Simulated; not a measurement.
# The Pt atom under BLYP: one spin start

What energy and moment does a lone platinum atom take? It is solved at Γ with spin polarisation and no symmetry, from 2 unpaired electrons. The moment is free to change.

Program: an electronic-structure code. Level of theory: DFT BLYP, plane waves (420 eV) with PAW, scalar-relativistic; PBE-made PAW files. These are calculated values, not measurements.

**1. The system in its box**

A box of 14.0 × 14.4 × 14.8 Å, with unequal sides, keeps the periodic images far apart.

Coordinates:

```
Pt
1.0
    14.00000    0.00000    0.00000
     0.00000   14.40000    0.00000
     0.00000    0.00000   14.80000
Pt
1
Cartesian
  7.0000 7.2000 7.4000
```

**2. From a moment of 2 μB**

The input, input.yaml:

```yaml
crystal:
  lattice:
    - [14.0, 0.0, 0.0]
    - [0.0, 14.4, 0.0]
    - [0.0, 0.0, 14.8]
  atoms:
    - { symbol: Pt, position: [0.5, 0.5, 0.5], spin: 2.0 }
  symmetry: { detect: false, time_reversal: true }
hamiltonian:
  xc: blyp
  pseudopotentials:
    kind: paw
    paw:
      Pt: "pseudopotentials/Pt.paw"
basis:
  ecutwfc: 420
  fft_grid_basis: typed
kpoints:
  mp_grid: { grid: [1, 1, 1], shift: [0, 0, 0] }
magnetization:
  spin_polarized: true
scf:
  occupations: { method: fermi_dirac, width: 0.01 }
output:
  write_density: true
  write_potential: true
  elf: true
  volumetric_format: npy
```

The run is started by

```console
> dft run input.yaml --threads 4 --pin off --max-ram 8192MiB --backend cpu --events-out ev --progress --plain --runs-dir out
```

Log:

```text
Warning: RAYON_NUM_THREADS=4 ignored (pool sized by the plan → 4); use --threads N
Engine: dft, aarch64-unknown-linux-gnu
Pseudopotentials: kind: paw
Pseudopotential: Pt, paw, valence charge 18, recommended cutoff 420 eV (normal), <dir>
Functional definition: BLYP
  parameter beta = 0.0042
  parameter a = 0.04918
  parameter b = 0.132
  parameter c = 0.2533
  parameter d = 0.349
  exchange = b88_x(beta = beta)
  correlation = lyp_c(a = a, b = b, c = c, d = d)
Crystal: 1 atoms, lattice volume = 2983.680 Å³
Basis set: ecut = 420 eV, 58327 PW (Γ), exchange–correlation on 192×200×200 points (8 copies of the dense FFT grid, shifted against one another)
Bands: 14, of which v1, the nominal top of the filled ones, is band 9 counted from 1 (8 counted from 0)
Symmetry: 1 space group operations
k-points: 1
Non-local potential: Pt, projectors of the file, l = 0: 3, l = 1: 2, l = 2: 2, l = 3: 1
PAW form: soft (Blöchl's): semilocal exchange-correlation on the pseudo side does not see the compensation charge
PAW frozen core: Pt, regenerated for the run's functional, and the local potential with it (the file was generated under x = pbe(κ = 0.804, μ = 0.2195149727645171), c = pbe(β = 0.06672455060314922))
PAW one-centre angular grid: Pt, 590 points (default); XC on 64 Gauss nodes
Initial density: superposition of atomic densities (neutral atoms: chi_scale 0, normalization atom)
Starting moments: Σ|m| = 2 μB on 1 of 1 site
Initial wavefunctions: pseudopotential atomic-orbital guess
Functional: x = b88, c = lyp
iter 1 solved again at ethr=7.17e-5 eV; its pass at ethr=3.10e-3 eV (dr2=1.29e-2 eV) is discarded
SCF iter   1: F=—  HF=-12544.471768 eV  |F-HF|=—  |Δ(HF+E_count)|=         —  Δρ=4.27e-4 (↑4.27e-4 ↓2.22e-4)  dr2=1.40e-2  dr2_m=7.71e-4  M=2.000 μB ∫|m|=2.001 μB  β_m=0.30  ethr=7.17e-5  ⟨swp⟩=2.0  Hψ=235  notcnv=0
Mixer restart at iter 1: flushing history
preconditioner: auto → Resta (q_TF=auto, 1.164 Å⁻¹)  ε∞=1.2  [insulator: Δε(μ)=0.345 eV  Ē_g=4.776 eV  σ=0.010 eV  W_gap=0.80  n_scr=80 (ndim 8)  ℏωp=2.1 eV  f_vac=0.948  D(μ)=80.00/eV (n_scr^D=520)  ε∞_Penn≈1.2  vacuum switching on, ρ_ref=1.7e-3 e/Å³]
spin=Collinear: Resta preconditioning applied to the charge; magnetization (m = ρ↑ − ρ↓) channel mixes plain (no charge-response kernel on spin).
SCF iter   2: F=—  HF=-12544.470717 eV  |F-HF|=—  |Δ(HF+E_count)|=   1.05e-3  Δρ=1.60e-4 (↑1.60e-4 ↓1.49e-4)  dr2=9.05e-4  dr2_m=3.52e-4  M=2.000 μB ∫|m|=2.001 μB  β_m=0.35  ethr=7.17e-5  ⟨swp⟩=2.0  Hψ=48  notcnv=0
SCF iter   3: F=—  HF=-12544.583193 eV  |F-HF|=—  |Δ(HF+E_count)|=         —  Δρ=4.30e-3 (↑6.81e-5 ↓4.30e-3)  dr2=1.09e-1  dr2_m=1.26e-1  M=2.000 μB ∫|m|=2.002 μB  β_m=1.00  ethr=5.03e-6  ⟨swp⟩=2.5  Hψ=49  notcnv=0  κ⁻¹=1.0e0(r=1)
SCF iter   4: F=—  HF=-12544.538307 eV  |F-HF|=—  |Δ(HF+E_count)|=   4.49e-2  Δρ=2.21e-4 (↑2.21e-4 ↓9.90e-5)  dr2=1.03e-4  dr2_m=6.65e-4  M=2.000 μB ∫|m|=2.004 μB  β_m=0.35  ethr=2.78e-4  ⟨swp⟩=2.5  Hψ=53  notcnv=0
SCF iter   5: F=—  HF=-12544.538607 eV  |F-HF|=—  |Δ(HF+E_count)|=   3.00e-4  Δρ=1.48e-4 (↑1.48e-4 ↓6.82e-5)  dr2=3.90e-5  dr2_m=3.05e-4  M=2.000 μB ∫|m|=2.004 μB  β_m=0.68  ethr=5.70e-7  ⟨swp⟩=2.0  Hψ=63  notcnv=0
SCF iter   6: F=—  HF=-12544.538863 eV  |F-HF|=—  |Δ(HF+E_count)|=   2.56e-4  Δρ=1.30e-5 (↑3.26e-6 ↓1.30e-5)  dr2=5.19e-6  dr2_m=8.74e-7  M=2.000 μB ∫|m|=2.004 μB  β_m=0.57  ethr=2.17e-7  ⟨swp⟩=2.0  Hψ=48  notcnv=0
SCF iter   7: F=—  HF=-12544.538860 eV  |F-HF|=—  |Δ(HF+E_count)|=   2.21e-6  Δρ=2.42e-6 (↑1.30e-6 ↓2.42e-6)  dr2=1.12e-7  dr2_m=3.34e-8  M=2.000 μB ∫|m|=2.004 μB  β_m=0.64  ethr=2.89e-8  ⟨swp⟩=2.5  Hψ=46  notcnv=0
SCF iter   8: F=—  HF=-12544.538860 eV  |F-HF|=—  |Δ(HF+E_count)|=   1.20e-8  Δρ=9.50e-7 (↑4.27e-7 ↓9.50e-7)  dr2=8.77e-9  dr2_m=6.36e-9  M=2.000 μB ∫|m|=2.004 μB  β_m=0.82  ethr=6.24e-10  ⟨swp⟩=2.5  Hψ=43  notcnv=0
SCF iter   9: F=—  HF=-12544.538860 eV  |F-HF|=—  |Δ(HF+E_count)|=   9.62e-9  Δρ=7.76e-7 (↑6.70e-8 ↓7.76e-7)  dr2=7.16e-9  dr2_m=4.49e-9  M=2.000 μB ∫|m|=2.004 μB  β_m=0.82  ethr=4.87e-11  ⟨swp⟩=2.5  Hψ=49  notcnv=0
SCF iter  10: F=—  HF=-12544.538860 eV  |F-HF|=—  |Δ(HF+E_count)|=   4.02e-9  Δρ=6.49e-7 (↑5.75e-8 ↓6.49e-7)  dr2=4.14e-9  dr2_m=3.28e-9  M=2.000 μB ∫|m|=2.004 μB  β_m=0.91  ethr=3.98e-11  ⟨swp⟩=1.5  Hψ=33  notcnv=0
SCF iter  11: F=—  HF=-12544.538860 eV  |F-HF|=—  |Δ(HF+E_count)|=   1.16e-8  Δρ=3.84e-7 (↑3.42e-8 ↓3.84e-7)  dr2=1.58e-9  dr2_m=1.04e-9  M=2.000 μB ∫|m|=2.004 μB  β_m=0.96  ethr=2.30e-11  ⟨swp⟩=2.5  Hψ=48  notcnv=0
iter 12 did not close the SCF: its close was put off for the exchange–correlation potential of the local minority spin (scf_convergence_deferred on its scf_iter line)
SCF iter  12: F=-12544.538860 eV  HF=-12544.538860 eV  |F-HF|=7.22e-10  |Δ(HF+E_count)|=   4.41e-9  Δρ=4.62e-7 (↑4.66e-8 ↓4.62e-7)  dr2=2.58e-9  dr2_m=1.55e-9  M=2.000 μB ∫|m|=2.004 μB  β_m=0.98  ethr=8.79e-12  ⟨swp⟩=1.0  Hψ=85  notcnv=0
iter 13 met the thresholds in force, and the SCF goes on: an eigenvalue changes by 3.73 meV, over its tolerance of 1.00 meV (output.eigenvalues, Limitations)
SCF iter  13: F=-12544.538860 eV  HF=-12544.538860 eV  |F-HF|=9.30e-10  |Δ(HF+E_count)|=  1.82e-12  Δρ=5.17e-7 (↑4.39e-8 ↓5.17e-7)  dr2=3.42e-9  dr2_m=1.84e-9  M=2.000 μB ∫|m|=2.004 μB  β_m=0.82  ethr=8.79e-12  ⟨swp⟩=1.0  Hψ=77  notcnv=0
iter 14 met the thresholds in force, and the SCF goes on: an eigenvalue changes by 1.99 meV, over its tolerance of 1.00 meV (output.eigenvalues, Limitations)
SCF iter  14: F=-12544.538860 eV  HF=-12544.538860 eV  |F-HF|=1.12e-9  |Δ(HF+E_count)|=  3.27e-11  Δρ=6.90e-7 (↑2.02e-8 ↓6.90e-7)  dr2=5.26e-9  dr2_m=3.31e-9  M=2.000 μB ∫|m|=2.004 μB  β_m=1.00  ethr=8.79e-12  ⟨swp⟩=1.0  Hψ=78  notcnv=0
Mixer restart at iter 14: flushing history
SCF iter  15: F=-12544.538860 eV  HF=-12544.538860 eV  |F-HF|=4.58e-10  |Δ(HF+E_count)|=  1.64e-11  Δρ=4.43e-7 (↑2.45e-8 ↓4.43e-7)  dr2=2.10e-9  dr2_m=1.37e-9  M=2.000 μB ∫|m|=2.004 μB  ethr=8.79e-12  ⟨swp⟩=1.0  Hψ=64  notcnv=0
SCF 1 converged in 15 iterations: F = -12544.538860 eV  dr2 = 2.10e-9
iteration 15: the least curvature of the free energy that was read at this close is 0.002 (0.101 in the run's own bands): near zero (its residual is 0.004), and the free energy falls along no way that was tried (none was if the reading's last walks met no value under 0.05)
smearing (spin ↓): bands 7 to 8 share 1.000 electrons (bands counted from 0; each is filled to between 0.5000 and 0.5000 of a full level; at each k-point the levels lie within 2.5e-6 eV, against a smearing width of 0.0100 eV). The entropy term TS of this state is 0.0139 eV
SCF converged after 15 iterations
an eigenvalue changed by more than its tolerance at an iteration that met the thresholds in force, so the SCF went on 2 times, its first undamped step at iteration 14: the last check found none over its tolerance
Magnetization: 2.0000 μB (10.0000 up, 8.0000 down)
Absolute magnetization: 2.0025 μB (∫|ρ↑−ρ↓|, with the PAW one-centre terms)
Spin contamination: 0.0004 ħ² per cell (⟨S²⟩ above its minimum at these occupations)
Per-site moments (μB) at R_I (Å): [(1.9999905325103744, 5.775)]
Free energy (F): -12544.538860 eV
Harris-Foulkes:  -12544.538860 eV  (|F-HF|=4.58e-10)
Internal energy: -12544.524998 eV  (E = F + TS)
E sigma→0 (E₀):  -12544.531929 eV
Entropy (-TS):   -0.013863 eV (-13.863 meV/atom)
Fermi energy:    -5.251508 eV
--- Per-component energies (eV) ---
  E_band       = -595.402110
  E_kinetic    = 636.919608
  E_local      = -5516.617686  (includes V_loc(G=0)·N_el)
  E_nonlocal   = 202.804343
  E_hartree    = 2330.890172
  E_xc         = -253.781200
  E_vxc        = -291.148186  (∫ρ·V_xc dr)
  E_paw        = -9485.491361  (= ΣΔE_a)
  E_vpaw       = -289.140119  (= ΣTr[D̂ρ^β])
  E_aug_tail   = 0.000183  (compensation charges beyond the density's cutoff)
  E_ewald      = -459.388518
  E_core_change = 0.139463  (= ΣΔE_core)
  E_smearing   = -0.013863  (= −TS)
  E_closure    = 0.000000  (closes the sum)
  Σ components = -12544.538860   (vs F -12544.538860, Δ=0.00e0)
--- Band table (eV) ---
  k-point 0 ↑: bands = ["-101.6584", "-55.9355", "-55.9355", "-55.9354", "-6.4245", "-6.4245", "-6.0649", "-6.0649", "-6.0649", "-5.8171", "-0.8419", "-0.8408", "-0.8394", "0.0190"]
  k-point 0 ↓: bands = ["-101.1998", "-55.3567", "-55.3567", "-55.3567", "-5.5184", "-5.5183", "-5.5183", "-5.2515", "-5.2515", "-5.0582", "-0.4876", "-0.4854", "-0.4829", "0.0647"]
```

Run time: 70 s. Hardware: 4 threads of Arm Neoverse V1, shared host; peak memory 1.8 GiB.

Density in the ac plane at y = 0.500 (fractional), which holds Pt. It is the smooth PAW density of the valence electrons, not physical close to the nuclei.

Ten even steps from '0' (0.00 e/Å³) to '9' (11.98 e/Å³):
```
0000000000000000000000
0000000000000000000000
0000000000000000000000
0000000000000000000000
0000000000000000000000
0000000000000000000000
0000000000000000000000
0000000000000000000000
0000000000020000000000
0000000000393000000000
0000000000020000000000
0000000000000000000000
0000000000000000000000
0000000000000000000000
0000000000000000000000
0000000000000000000000
0000000000000000000000
0000000000000000000000
0000000000000000000000
0000000000000000000000
```
Columns run along a and rows up along c, over one cell in 22 and 20 even steps from the bottom left corner. Atoms in the plane (fractional): Pt at (0.50, 0.50).

Spin density (up less down) in the ac plane at y = 0.500 (fractional), which holds Pt.

Ten even steps from '0' (0.00 e/Å³) to '9' (0.72 e/Å³):
```
0000000000000000000000
0000000000000000000000
0000000000000000000000
0000000000000000000000
0000000000000000000000
0000000000000000000000
0000000000000000000000
0000000000000000000000
0000000000030000000000
0000000001898100000000
0000000000030000000000
0000000000000000000000
0000000000000000000000
0000000000000000000000
0000000000000000000000
0000000000000000000000
0000000000000000000000
0000000000000000000000
0000000000000000000000
0000000000000000000000
```
Columns run along a and rows up along c, over one cell in 22 and 20 even steps from the bottom left corner. Atoms in the plane (fractional): Pt at (0.50, 0.50).

**3. Summary of results**

```
           quantity                         value
start 2: end moment                       2.00 μB
 gap between levels  none (levels filled in part)
          above fcc                  4.53 eV/atom
```

The run keeps its 2.00 μB. It lies 4.53 eV above the element's usual form at the same level (fcc, from a run of its own). If this is the atom's lowest state, that is the cohesive energy, without zero-point motion or spin-orbit coupling.
